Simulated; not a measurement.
# CeSi2Os2: the cost of one run

Method: reference: DFT r2SCAN, plane waves, PAW, scalar-relativistic, no spin polarisation.

## (1) The system as given

It takes space group I4/mmm (No. 139, tetragonal). Conventional cell: a = 4.156 Å, b = 4.156 Å, c = 9.956 Å, α = 90.00°, β = 90.00°, γ = 90.00°. Around Os (site symmetry -4m2) lie 4 Si at 2.42 Å. Si (site symmetry 4mm) is surrounded by 4 Os at 2.42 Å and 1 Si at 2.49 Å and 4 Ce at 3.19 Å. Around Ce (site symmetry 4/mmm) lie 8 Si at 3.19 Å and 8 Os at 3.24 Å.

As a file:

```xyz
5
Lattice="0.0000 4.1558 0.0000 4.1558 0.0000 0.0000 2.0779 2.0779 -4.9781" Properties=species:S:1:pos:R:3 pbc="T T T"
Os    2.0779    4.1558   -2.4890
Os    4.1558    2.0779   -2.4890
Si    2.0779    2.0779   -1.2445
Si    4.1558    4.1558   -3.7336
Ce    0.0000    0.0000    0.0000
```

## (2) Baseline

File input.yaml:

```yaml
crystal:
  lattice:
    - [0.0, 4.155796, 0.0]
    - [4.155796, 0.0, 0.0]
    - [2.077898, 2.077898, -4.978098]
  atoms:
    - { symbol: Os, position: [0.75, 0.25, 0.5] }
    - { symbol: Os, position: [0.25, 0.75, 0.5] }
    - { symbol: Si, position: [0.375, 0.375, 0.25] }
    - { symbol: Si, position: [0.625, 0.625, 0.75] }
    - { symbol: Ce, position: [0.0, 0.0, 0.0] }
  symmetry: { tolerance: 0.0003 }
kpoints:
  mp_grid: { grid: [5, 5, 5], shift: [0, 0, 0] }
magnetization:
  spin_polarized: false
scf:
  occupations: { method: fermi_dirac }
hamiltonian:
  pseudopotentials: { kind: paw }
  xc: r2scan
basis:
  ecutwfc: 500
output:
  forces: true
  stress: true
  eigenvalues: true
```

On the command line:

```bash
dft run input.yaml --threads 1 --pin off --max-ram 2560MiB --backend cpu --events-out ev --progress --plain --runs-dir out
```

What time and memory should one allow on 1 thread of Intel Xeon 6975P-C (Granite Rapids), shared host?

About 10 s, with a peak of 0.65 GiB.
